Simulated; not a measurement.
# ZnCd2H6: what a guessed cell relaxes into, part 2 of 2

Aim: relax a trial structure of ZnCd2H6 and see where it ends.

DFT PBE, scalar-relativistic, plane waves, PAW. Earlier steps stand in the parts before.

### Step 4. Final relaxation

The end of the coarse run is made exact in the group found at a tolerance of 0.06 Å and reduced to its primitive cell.

Input file input.yaml:

```yaml
crystal:
  lattice:
    - [0.0, 3.5074116737, 3.5074116737]
    - [3.5074116737, 0.0, 3.5074116737]
    - [3.5074116737, 3.5074116737, 0.0]
  atoms:
    - { symbol: Zn, position: [0.0, 0.0, 0.0] }
    - { symbol: Cd, position: [0.25, 0.25, 0.25] }
    - { symbol: Cd, position: [0.75, 0.75, 0.75] }
    - { symbol: H, position: [0.7394465513, 0.2605534487, 0.2605534487] }
    - { symbol: H, position: [0.2605534487, 0.7394465513, 0.7394465513] }
    - { symbol: H, position: [0.2605534487, 0.7394465513, 0.2605534487] }
    - { symbol: H, position: [0.7394465513, 0.2605534487, 0.7394465513] }
    - { symbol: H, position: [0.2605534487, 0.2605534487, 0.7394465513] }
    - { symbol: H, position: [0.7394465513, 0.7394465513, 0.2605534487] }
basis:
  ecutwfc: 420
kpoints:
  mp_grid: { grid: [10, 10, 10] }
hamiltonian:
  xc: pbe
scf:
  occupations: { method: gaussian, width: 0.1 }
output:
  forces: true
  stress: true
  eigenvalues: true
  write_density: true
  write_potential: true
  elf: true
  volumetric_format: npy
relax:
  adjacent_minimum: "off"
  f_tol: 0.01
  max_steps: 80
  cell: { stress_tol: 0.05 }
```

Launch:

```console
$ dft run input.yaml --threads 1 --pin off --max-ram 2048MiB --backend cpu --events-out ev --progress --plain --runs-dir out
```

What it wrote:

```text
Warning: RAYON_NUM_THREADS=1 ignored (pool sized by the plan → 1); use --threads N
Engine: dft, aarch64-unknown-linux-gnu
Pseudopotentials: kind: paw
Pseudopotential: Zn, paw, valence charge 12, recommended cutoff 420 eV (normal), Zn.paw
Pseudopotential: Cd, paw, valence charge 20, recommended cutoff 420 eV (normal), Cd.paw
Pseudopotential: H, paw, valence charge 1, recommended cutoff 420 eV (normal), H.paw
Functional definition: PBE
  parameter kappa = 0.804
  parameter beta = 0.06672455060314922
  exchange = pbe_x(kappa = kappa, mu = beta*pi^2/3)
  correlation = pbe_c(beta = beta)
Crystal: 9 atoms, lattice volume = 86.296 Å³
Basis set: ecut = 420 eV, 1687 PW (Γ), exchange–correlation on 72×72×72 points (8 copies of the dense FFT grid, shifted against one another)
Bands: 38, of which v1, the nominal top of the filled ones, is band 29 counted from 1 (28 counted from 0)
Symmetry: 48 space group operations
Space group: Fm-3m (ITA 225), of the structure as read, at distance tolerance 4.4e-5 Å
k-points: 47 of 1000
Non-local potential: Zn, projectors of the file, l = 0: 2, l = 1: 2, l = 2: 3, l = 3: 1
Non-local potential: Cd, projectors of the file, l = 0: 3, l = 1: 2, l = 2: 2, l = 3: 1
Non-local potential: H, projectors of the file, l = 0: 2, l = 1: 1
PAW form: soft (Blöchl's): semilocal exchange-correlation on the pseudo side does not see the compensation charge
PAW one-centre angular grid: Zn, 590 points (default); XC on 64 Gauss nodes
PAW one-centre angular grid: Cd, 590 points (default); XC on 64 Gauss nodes
PAW one-centre angular grid: H, 110 points (default); XC on 64 Gauss nodes
Initial density: superposition of atomic densities (neutral atoms: chi_scale 0, normalization atom), corrected by the library's trained network
Initial wavefunctions: pseudopotential atomic-orbital guess
Functional: x = pbe(κ = 0.804, μ = 0.2195149727645171), c = pbe(β = 0.06672455060314922)
SCF iter   1: F=—  HF=-19917.288731 eV  |F-HF|=—  |Δ(HF+E_count)|=         —  Δρ=3.33e-3  dr2=1.91e-2  ethr=1.77e-3  ⟨swp⟩=6.3  Hψ=6871  notcnv=0  defer=37
preconditioner: auto → Kerker (q_TF=auto, 2.553 Å⁻¹)  [metal: Δε(μ)=0.027 eV  Ē_g=12.139 eV  σ=0.100 eV  W_gap=0.15  n_scr=26 (ndim 8)  ℏωp=25.9 eV  f_vac=0.003  D(μ)=2.27/eV (n_scr^D=14)]
SCF iter   2: F=—  HF=-19917.286603 eV  |F-HF|=—  |Δ(HF+E_count)|=   2.13e-3  Δρ=1.98e-3  dr2=7.86e-3  ethr=3.28e-5  ⟨swp⟩=1.1  Hψ=2165  notcnv=0  defer=50
SCF iter   3: F=—  HF=-19917.285087 eV  |F-HF|=—  |Δ(HF+E_count)|=   1.52e-3  Δρ=1.51e-3  dr2=2.21e-3  ethr=1.36e-5  ⟨swp⟩=2.0  Hψ=2168  notcnv=0  defer=50
SCF iter   4: F=—  HF=-19917.284119 eV  |F-HF|=—  |Δ(HF+E_count)|=   9.68e-4  Δρ=5.66e-4  dr2=3.08e-4  ethr=3.81e-6  ⟨swp⟩=2.0  Hψ=2172  notcnv=0  defer=50
SCF iter   5: F=—  HF=-19917.284094 eV  |F-HF|=—  |Δ(HF+E_count)|=   2.49e-5  Δρ=1.59e-4  dr2=2.24e-5  ethr=5.30e-7  ⟨swp⟩=2.0  Hψ=2154  notcnv=0  defer=50
SCF iter   6: F=—  HF=-19917.284102 eV  |F-HF|=—  |Δ(HF+E_count)|=   7.84e-6  Δρ=8.26e-5  dr2=6.22e-6  ethr=3.86e-8  ⟨swp⟩=2.0  Hψ=2225  notcnv=0  defer=50
SCF iter   7: F=—  HF=-19917.284105 eV  |F-HF|=—  |Δ(HF+E_count)|=   3.16e-6  Δρ=3.28e-5  dr2=7.67e-7  ethr=1.07e-8  ⟨swp⟩=2.0  Hψ=2618  notcnv=0  defer=50
SCF iter   8: F=-19917.284105 eV  HF=-19917.284105 eV  |F-HF|=5.30e-8  |Δ(HF+E_count)|=   9.52e-8  Δρ=1.00e-5  dr2=7.39e-8  ethr=1.72e-10  ⟨swp⟩=10.5  Hψ=12400  notcnv=0
SCF 1 converged in 8 iterations: F = -19917.284105 eV  dr2 = 7.39e-8
relax step   1: F+E_penalty+E_count = -19917.28410537 eV  Δ(F+E_penalty+E_count) = +0.000e0 eV  max|allowed force component| = 1.747e-3 eV/Å  Δτ_max = 0.0000 Å  P = -0.005 GPa  Ω = 86.296 Å³  (8 SCF iters, dr2 threshold 1.00e-7 eV, accepted)
Initial density: handed on by an earlier stage of this run
Initial wavefunctions: pseudopotential atomic-orbital guess (no wavefunctions were taken with the density)
iter 1 solved again at ethr=1.56e-8 eV; its pass at ethr=3.10e-3 eV (dr2=9.07e-6 eV) is discarded
SCF iter   1: F=—  HF=-19917.284096 eV  |F-HF|=—  |Δ(HF+E_count)|=         —  Δρ=1.01e-5  dr2=7.32e-8  ethr=1.56e-8  ⟨swp⟩=3.1  Hψ=11851  notcnv=0
preconditioner: auto → Kerker (q_TF=auto, 2.553 Å⁻¹)  [metal: Δε(μ)=0.044 eV  Ē_g=12.178 eV  σ=0.100 eV  W_gap=0.24  n_scr=26 (ndim 8)  ℏωp=25.9 eV  f_vac=0.003  D(μ)=2.28/eV (n_scr^D=14)]
SCF iter   2: F=—  HF=-19917.284105 eV  |F-HF|=—  |Δ(HF+E_count)|=   9.68e-6  Δρ=6.14e-6  dr2=3.54e-8  ethr=1.26e-10  ⟨swp⟩=2.0  Hψ=2365  notcnv=0
SCF iter   3: F=—  HF=-19917.284105 eV  |F-HF|=—  |Δ(HF+E_count)|=   3.54e-8  Δρ=3.93e-6  dr2=1.22e-8  ethr=6.11e-11  ⟨swp⟩=2.0  Hψ=2639  notcnv=0
SCF iter   4: F=—  HF=-19917.284105 eV  |F-HF|=—  |Δ(HF+E_count)|=   2.10e-9  Δρ=1.76e-6  dr2=1.60e-9  ethr=2.10e-11  ⟨swp⟩=2.0  Hψ=2280  notcnv=0
SCF iter   5: F=—  HF=-19917.284105 eV  |F-HF|=—  |Δ(HF+E_count)|=   1.34e-9  Δρ=8.15e-7  dr2=5.44e-10  ethr=2.76e-12  ⟨swp⟩=2.0  Hψ=2225  notcnv=0
SCF iter   6: F=-19917.284105 eV  HF=-19917.284105 eV  |F-HF|=1.09e-11  |Δ(HF+E_count)|=  3.31e-10  Δρ=2.58e-7  dr2=8.08e-11  ethr=1.00e-12  ⟨swp⟩=4.1  Hψ=8406  notcnv=0
SCF 2 converged in 6 iterations: F = -19917.284105 eV  dr2 = 8.08e-11
relax step   2: F+E_penalty+E_count = -19917.28410539 eV  Δ(F+E_penalty+E_count) = -2.242e-8 eV  max|allowed force component| = 1.760e-3 eV/Å  Δτ_max = 0.0000 Å  P = -0.005 GPa  Ω = 86.296 Å³  stress off target by 4.72e-3 GPa  SCF on the basis re-selected at this cell (its energy is not comparable with the rows above)  (6 SCF iters)
basis re-selected at this cell: Δ(F+E_penalty+E_count) = -2.242e-8 eV, ΔP = +0.000 GPa vs the last step (what re-selecting the basis moved, of the pressure what is left beyond the Pulay correction that the steps carried, after the strain that the cell walked since its last selection, with what the two solves' SCF thresholds leave and, on support functions, any second-order correction that the steps lacked; it is no measure of the basis error at this ecutwfc). This SCF's stress stands 4.72e-3 GPa from its target on what of the cell is left free (relax.cell.stress_tol is 5.00e-2 GPa) and its largest allowed force component is 1.76e-3 eV/Å (relax.f_tol is 1.00e-2 eV/Å): within both
SCF converged after 6 iterations
Free energy (F): -19917.284105 eV
Harris-Foulkes:  -19917.284105 eV  (|F-HF|=1.09e-11)
Internal energy: -19917.272699 eV  (E = F + TS)
E sigma→0 (E₀):  -19917.278402 eV
Entropy (-TS):   -0.011407 eV (-1.267 meV/atom)
Fermi energy:    9.190138 eV
--- Per-component energies (eV) ---
  E_band       = -943.648926
  E_kinetic    = 1216.753164
  E_local      = -8767.763886  (includes V_loc(G=0)·N_el)
  E_nonlocal   = 688.161623
  E_hartree    = 3980.145460
  E_xc         = -541.637286
  E_vxc        = -561.289895  (∫ρ·V_xc dr)
  E_paw        = -9996.804618  (= ΣΔE_a)
  E_vpaw       = -1479.794901  (= ΣTr[D̂ρ^β])
  E_aug_tail   = -0.006649  (compensation charges beyond the density's cutoff)
  E_ewald      = -6496.120507
  E_smearing   = -0.011407  (= −TS)
  E_closure    = 0.000000  (closes the sum)
  Σ components = -19917.284105   (vs F -19917.284105, Δ=0.00e0)
--- Forces (eV/Å), atoms counted from 1 ---
  atom   1  Zn    -0.00000000     0.00000000     0.00000000
  atom   2  Cd     0.00000000     0.00000000     0.00000000
  atom   3  Cd    -0.00000000     0.00000000     0.00000000
  atom   4  H      0.00175953    -0.00000000    -0.00000000
  atom   5  H     -0.00175953     0.00000000    -0.00000000
  atom   6  H      0.00000000     0.00175953    -0.00000000
  atom   7  H     -0.00000000    -0.00175953     0.00000000
  atom   8  H      0.00000000    -0.00000000     0.00175953
  atom   9  H     -0.00000000     0.00000000    -0.00175953
  max |Σ_I F_I| component: 6.07e-18 eV/Å
--- Stress (GPa, compression-positive) ---
       -0.004723       0.000000      -0.000000
       -0.000000      -0.004723      -0.000000
       -0.000000       0.000000      -0.004723
  P = ⅓ Tr σ = -0.0047 GPa (-0.047 kbar)
--- Band table (eV; the first three rows and the last of 47) ---
  k-point 0: bands = ["-93.5751", "-93.5747", "-54.6519", "-54.6519", "-54.6519", "-54.6487", "-54.6487", "-54.6487", "-1.0231", "-0.0337", "-0.0337", "-0.0211", "-0.0211", "-0.0211", "0.5964", "0.5964", "0.5964", "0.8083", "0.8083", "1.6469", "1.6469", "1.8637", "1.8637", "1.8637", "6.7541", "6.7541", "6.7541", "9.7567", "9.7567", "10.4350", "10.8033", "10.8033", "10.8033", "10.8459", "13.0688", "13.0688", "13.0688", "13.7573"]
  k-point 1: bands = ["-93.5751", "-93.5748", "-54.6518", "-54.6518", "-54.6518", "-54.6488", "-54.6488", "-54.6488", "-0.9391", "-0.0188", "-0.0188", "-0.0129", "0.0023", "0.0023", "0.5882", "0.5882", "0.5955", "0.7884", "0.7884", "1.6408", "1.6408", "1.8529", "1.8691", "1.8691", "6.2465", "6.6938", "6.6938", "9.4873", "9.4873", "9.9568", "10.6802", "11.0119", "11.0119", "12.2192", "12.3778", "13.4332", "13.4332", "14.7175"]
  k-point 2: bands = ["-93.5751", "-93.5748", "-54.6516", "-54.6516", "-54.6516", "-54.6490", "-54.6490", "-54.6490", "-0.7038", "0.0213", "0.0315", "0.0315", "0.0619", "0.0619", "0.5625", "0.5625", "0.5982", "0.7319", "0.7319", "1.6233", "1.6233", "1.8258", "1.8839", "1.8839", "5.1488", "6.5626", "6.5626", "8.9245", "8.9245", "9.4923", "10.8843", "11.5899", "11.5899", "12.1017", "14.0208", "14.2331", "14.2331", "16.1021"]
  k-point 46: bands = ["-93.5749", "-93.5749", "-54.6523", "-54.6523", "-54.6509", "-54.6498", "-54.6484", "-54.6483", "-0.1779", "0.1211", "0.2259", "0.2541", "0.4033", "0.4406", "0.4470", "0.4782", "0.5888", "0.5966", "1.3657", "1.4830", "1.8567", "1.8960", "1.9597", "2.3473", "3.3431", "3.6499", "3.7186", "7.8169", "8.8400", "9.5064", "10.8825", "14.5664", "15.5246", "15.8816", "16.0372", "17.1618", "17.4410", "17.8290"]
--- Relaxed structure (1 steps of the walk, 1 accepted, 1 SCFs on fresh bases) ---
  F+E_penalty+E_count = -19917.28410539 eV   max|allowed force component| = 1.760e-3 eV/Å   (the final SCF, on the basis selected at the relaxed cell)
  cell:  # Å, volume = 86.2959 Å³
    - [0.0, 3.5074116737, 3.5074116737]
    - [3.5074116737, 0.0, 3.5074116737]
    - [3.5074116737, 3.5074116737, 0.0]
  atoms:
    - { symbol: Zn, position: [0.0, 0.0, 0.0] }
    - { symbol: Cd, position: [0.25, 0.25, 0.25] }
    - { symbol: Cd, position: [0.75, 0.75, 0.75] }
    - { symbol: H, position: [0.7394465512999999, 0.2605534487, 0.2605534487000001] }
    - { symbol: H, position: [0.26055344869999997, 0.7394465513, 0.7394465512999999] }
    - { symbol: H, position: [0.2605534487, 0.7394465512999999, 0.2605534487000001] }
    - { symbol: H, position: [0.7394465513, 0.26055344869999997, 0.7394465512999999] }
    - { symbol: H, position: [0.2605534487, 0.2605534487, 0.7394465512999999] }
    - { symbol: H, position: [0.7394465513, 0.7394465513, 0.26055344869999997] }
```

Run time: 17 s. Hardware: 1 thread of Arm Neoverse V2, shared host; peak memory 0.43 GiB.

Relaxation path:

```csv
step,E - E(step 1) (eV/cell),largest force component (eV/Å),pressure (GPa),volume (Å³)
1,0.0000,0.0017,0.00,86.30
2,0.0000,0.0018,0.00,86.30
```

Step 1 is the start. Step 2 repeats the geometry before it on a plane-wave basis chosen anew for that cell, so its energy need not be comparable with the rows above.

Lengths and angles in the start's conventional setting:

|  | before | after | change |
| --- | --- | --- | --- |
| a (Å) | 7.015 | 7.015 | 0.0 % |
| b (Å) | 7.015 | 7.015 | 0.0 % |
| c (Å) | 7.015 | 7.015 | 0.0 % |
| volume (Å³/atom) | 9.59 | 9.59 | 0.0 % |
| shortest distance (Å) | 1.828 | 1.828 | 0.0 % |
| space group (0.01 Å) | Fm-3m | Fm-3m | same |

The run keeps the 48 symmetry operations of the start, so it could not have lowered the symmetry.

The maps below are laid out on this run's own conventional cell (a, b, c = 7.015, 7.015, 7.015 Å).

Density in a lattice plane of the grid's cell (edges 7.01 and 7.01 Å, at 0.000 of the third edge), which holds Zn and H.

Values in e/Å³, 12 rows by 12 columns:
```
 2.20  0.62  0.25  0.33  0.16  0.06  0.05  0.06  0.16  0.33  0.24  0.59
 0.44  0.25  0.12  0.10  0.09  0.16  0.34  0.16  0.09  0.10  0.11  0.24
 1.57  0.33  0.10  0.08  0.10  0.33  1.57  0.33  0.10  0.08  0.10  0.33
 0.34  0.16  0.09  0.10  0.12  0.25  0.44  0.24  0.11  0.10  0.09  0.16
 0.05  0.06  0.16  0.33  0.25  0.62  2.20  0.59  0.24  0.33  0.16  0.06
 0.03  0.05  0.34  1.57  0.44  2.20 45.75  2.20  0.44  1.57  0.34  0.05
 0.05  0.06  0.16  0.33  0.24  0.59  2.20  0.62  0.25  0.33  0.16  0.06
 0.34  0.16  0.09  0.10  0.11  0.24  0.44  0.25  0.12  0.10  0.09  0.16
 1.57  0.33  0.10  0.08  0.10  0.33  1.57  0.33  0.10  0.08  0.10  0.33
 0.44  0.24  0.11  0.10  0.09  0.16  0.34  0.16  0.09  0.10  0.12  0.25
 2.20  0.59  0.24  0.33  0.16  0.06  0.05  0.06  0.16  0.33  0.25  0.62
45.75  2.20  0.44  1.57  0.34  0.05  0.03  0.05  0.34  1.57  0.44  2.20
```
Columns run along the first of these edges and rows up along the second, over one cell in 12 and 12 even steps from the bottom left corner. Atoms in the plane (fractional): Zn at (0.00, 0.00), Zn at (0.50, 0.50), H at (0.26, 0.00), H at (0.76, 0.50), H at (0.24, 0.50), H at (0.74, 0.00), H at (0.00, 0.26), H at (0.50, 0.76), H at (0.00, 0.74), H at (0.50, 0.24).

ELF in the same plane.

Values, 12 rows by 12 columns:
```
0.07 0.17 0.41 0.93 0.63 0.07 0.10 0.07 0.63 0.94 0.41 0.17
0.53 0.41 0.18 0.16 0.13 0.63 0.98 0.63 0.13 0.16 0.18 0.41
1.00 0.93 0.16 0.08 0.16 0.93 1.00 0.94 0.16 0.08 0.16 0.94
0.98 0.63 0.13 0.16 0.18 0.41 0.53 0.41 0.18 0.16 0.13 0.63
0.10 0.07 0.63 0.93 0.41 0.17 0.07 0.17 0.41 0.94 0.63 0.07
0.01 0.10 0.98 1.00 0.53 0.07 0.00 0.07 0.53 1.00 0.98 0.10
0.10 0.07 0.63 0.94 0.41 0.17 0.07 0.17 0.41 0.93 0.63 0.07
0.98 0.63 0.13 0.16 0.18 0.41 0.53 0.41 0.18 0.16 0.13 0.63
1.00 0.94 0.16 0.08 0.16 0.94 1.00 0.93 0.16 0.08 0.16 0.93
0.53 0.41 0.18 0.16 0.13 0.63 0.98 0.63 0.13 0.16 0.18 0.41
0.07 0.17 0.41 0.94 0.63 0.07 0.10 0.07 0.63 0.93 0.41 0.17
0.00 0.07 0.53 1.00 0.98 0.10 0.01 0.10 0.98 1.00 0.53 0.07
```
Columns run along the first of these edges and rows up along the second, over one cell in 12 and 12 even steps from the bottom left corner. Atoms in the plane (fractional): Zn at (0.00, 0.00), Zn at (0.50, 0.50), H at (0.26, 0.00), H at (0.76, 0.50), H at (0.24, 0.50), H at (0.74, 0.00), H at (0.00, 0.26), H at (0.50, 0.76), H at (0.00, 0.74), H at (0.50, 0.24).

Both are smooth fields of the valence electrons: close to the nuclei they are not physical.

Maxima of ELF outside the ion cores: 1.00 at H.

### Step 5. Results

What follows sums up all 2 parts. Changes of volume or cell count from the first structure of part 1.

```
                                                              quantity                                                                      value
                                symmetry at the end (tolerance 0.05 Å)                                                space group Fm-3m (No. 225)
                                                     conventional cell  a = 7.015 Å, b = 7.015 Å, c = 7.015 Å, α = 90.00°, β = 90.00°, γ = 90.00°
                                                                volume                                                               9.59 Å³/atom
energy over the elements (uncorrected; H, N, O, F and Cl as molecules)                                                              +0.65 eV/atom
                                                       gap on the mesh                                                               none (metal)
```

**Reading.** The space group Fm-3m (No. 225) is kept, and the volume per atom shrinks by 45.3 % from the first guess. The formation energy is positive, so the separate elements lie lower. No finished test with a distortion of lower symmetry is shown, so the end may be a saddle point.
